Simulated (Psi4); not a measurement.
# triplet CHBFO+ at UBLYP/def2-SVPD

We compute energy and forces of triplet CHBFO+. The job is set up through a Python script.

The calculation is run with Psi4 1.11.

## (1) The molecule

The species is CHBFO+ (5 atoms), typed as a triplet with charge +1. SMILES of the parent species: `[O+]#CBF`. The shape comes from GFN2-xTB, which is rough for such elements, and wasn't checked as a minimum. That shape belongs to the parent species and isn't relaxed for this state.

Bond lengths: O1–C2 1.103 Å, C2–B3 1.597 Å, B3–F4 1.267 Å, B3–H5 1.177 Å. Angles: O1–C2–B3 170.6°, C2–B3–F4 119.5°, C2–B3–H5 115.9°, F4–B3–H5 124.6°.

## (2) Energy and forces at UBLYP/def2-SVPD

Contents of calc.py:

```python
import psi4

psi4.set_memory(1600000000)
psi4.set_num_threads(1)
psi4.core.set_output_file('chbfo.out', False)

molecule = psi4.geometry("""
1 3
O      0.93346801    -2.30183760     3.00160318
C      0.27731731    -1.17193255     1.37821506
B     -0.25116350     0.71924866    -0.91317236
F     -2.29490230     0.53137209    -2.14765484
H      1.33526158     2.22313050    -1.31897214
units bohr
symmetry c1
no_reorient
no_com
""")

psi4.set_options({
    'basis': 'def2-SVPD',
    'reference': 'uks',
    'puream': True,
    'e_convergence': 1e-09,
    'd_convergence': 1e-08,
    'scf_type': 'pk',
    'dft_radial_points': 99,
    'dft_spherical_points': 590,
    'maxiter': 200,
})

E, wfn = psi4.gradient("blyp", molecule=molecule, return_wfn=True)
print('gradient / Eh bohr^-1')
print(E.np.round(6))
print(f'energy = {wfn.energy():.10f} Eh')
```

Command:

```
$ python calc.py
```

chbfo.out:

```text
gradient() will perform analytic gradient computation.

   => Loading Basis Set <=

    Name: DEF2-SVPD
    Role: ORBITAL
    Keyword: BASIS

         ---------------------------------------------------------
                                   SCF
                              UKS Reference
                        1 Threads,   1525 MiB Core
         ---------------------------------------------------------

  ==> Geometry <==

    Molecular point group: c1
    Full point group: C1

    Geometry (in Bohr), charge = 1, multiplicity = 3:

       Center              X                  Y                   Z               Mass
    ------------   -----------------  -----------------  -----------------  -----------------
         O            0.933468010000    -2.301837600000     3.001603180000    15.994914619570
         C            0.277317310000    -1.171932550000     1.378215060000    12.000000000000
         B           -0.251163500000     0.719248660000    -0.913172360000    11.009305360000
         F           -2.294902300000     0.531372090000    -2.147654840000    18.998403162730
         H            1.335261580000     2.223130500000    -1.318972140000     1.007825032230

  Running in c1 symmetry.

  Rotational constants: A =      1.04126  B =      0.13610  C =      0.12037 [cm^-1]
  Rotational constants: A =  31216.18073  B =   4080.08904  C =   3608.45867 [MHz]
  Nuclear repulsion =   88.964123079864905

  Charge       = 1
  Multiplicity = 3
  Electrons    = 28
  Nalpha       = 15
  Nbeta        = 13

  ==> Algorithm <==

  SCF Algorithm Type is PK.
  DIIS enabled.
  MOM disabled.
  Fractional occupation disabled.
  Guess Type is SAD.
  Energy threshold   = 1.00e-09
  Density threshold  = 1.00e-08
  Integral threshold = 1.00e-12

  ==> Primary Basis <==

[... 103 lines left out ...]
   @UKS iter SAD:  -238.02228698534486   -2.38022e+02   0.00000e+00
[... 2 lines left out ...]
   @UKS iter   3:  -237.91680897545046   -1.67607e+00   2.52256e-03 DIIS/ADIIS
[... 2 lines left out ...]
   @UKS iter   6:  -237.94723577663962   -4.82564e-03   3.82682e-04 DIIS/ADIIS
[... 2 lines left out ...]
   @UKS iter   9:  -237.94807983080329   -2.93349e-06   5.47025e-06 DIIS
[... 2 lines left out ...]
   @UKS iter  12:  -237.94808002495535   -5.05906e-10   1.89739e-07 DIIS
[... 2 lines left out ...]
   @UKS iter  15:  -237.94808002518289   -1.10845e-12   7.82235e-09 DIIS
[... 10 lines left out ...]
   @S^2 Expected:                2.000000000E+00
[... 2 lines left out ...]
   @S   Observed:                1.000000000E+00
[... 48 lines left out ...]
    Nuclear Repulsion Energy =             88.9641230798649048
[... 2 lines left out ...]
    DFT Exchange-Correlation Energy =     -28.4277644878429783
[... 2 lines left out ...]
    Total Energy =                       -237.9480800251828896
[... 25 lines left out ...]
 Dipole Z            :         -7.3287850            7.0683883           -0.2603967
[... 23 lines left out ...]
         H            1.335261580000     2.223130500000    -1.318972140000     1.007825032230

  Nuclear repulsion =   88.964123079864905

  ==> Basis Set <==

  Basis Set: DEF2-SVPD
    Blend: DEF2-SVPD
    Number of shells: 38
    Number of basis functions: 94
    Number of Cartesian functions: 102
    Spherical Harmonics?: true
    Max angular momentum: 2

  ==> DirectJKGrad: Integral-Direct SCF Gradients <==

    Gradient:                    1
    J tasked:                  Yes
    K tasked:                   No
    wK tasked:                  No
    Integrals threads:           1
    Schwarz Cutoff:          1E-12

  ==> DFT Potential <==

   => LibXC <=

    Version 7.1.2

   => Composite Functional: BLYP <=

    BLYP GGA Exchange-Correlation Functional

    Deriv               =              1
    GGA                 =           TRUE
    Meta                =          FALSE

    Exchange Hybrid     =          FALSE
    MP2 Hybrid          =          FALSE

   => Exchange Functionals <=

    1.0000     XC_GGA_X_B88

   => Correlation Functionals <=

    1.0000     XC_GGA_C_LYP

   => LibXC Density Thresholds  <==

    XC_GGA_C_LYP:  1.00E-14
    XC_GGA_X_B88:  1.00E-15

   => Molecular Quadrature <=

    Radial Scheme          =       TREUTLER
    Pruning Scheme         =           NONE
    Nuclear Scheme         =       TREUTLER

    Blocking Scheme        =         OCTREE
    BS radius alpha        =              1
    Pruning alpha          =              1
    Radial Points          =             99
    Spherical Points       =            590
    Total Points           =         283457
    Total Blocks           =           2100
    Max Points             =            256
    Max Functions          =             93
    Weights Tolerance      =       1.00E-15

  -Total Gradient:
     Atom            X                  Y                   Z
    ------   -----------------  -----------------  -----------------
       1       -0.034238735101     0.074743645934    -0.100579674118
       2        0.024946589853    -0.106034965344     0.125704351539
       3        0.008820798812     0.076378152544    -0.070982248737
       4        0.043782815994    -0.006061908966     0.036764483071
       5       -0.043286290734    -0.039034108394     0.009118518469

	total time  =         15 seconds =       0.25 minutes
```

The script printed:

```text
Memory set to   1.490 GiB by Python driver.
  Threads set to 1 by Python driver.
gradient / Eh bohr^-1
[[-0.034239  0.074744 -0.10058 ]
 [ 0.024947 -0.106035  0.125704]
 [ 0.008821  0.076378 -0.070982]
 [ 0.043783 -0.006062  0.036764]
 [-0.043286 -0.039034  0.009119]]
energy = -237.9480800252 Eh
```

Run time: 74 s. Hardware: 1 thread of Intel Xeon Platinum 8488C (Sapphire Rapids), shared host; peak memory 0.71 GiB.

## (3) Results

Level: UBLYP/def2-SVPD.

```
                          quantity          value
                      total energy  -237.94808 Eh
HOMO energy (highest over α and β)      -11.77 eV
                              ⟨S²⟩          2.003
          largest force on an atom     8.553 eV/Å
```
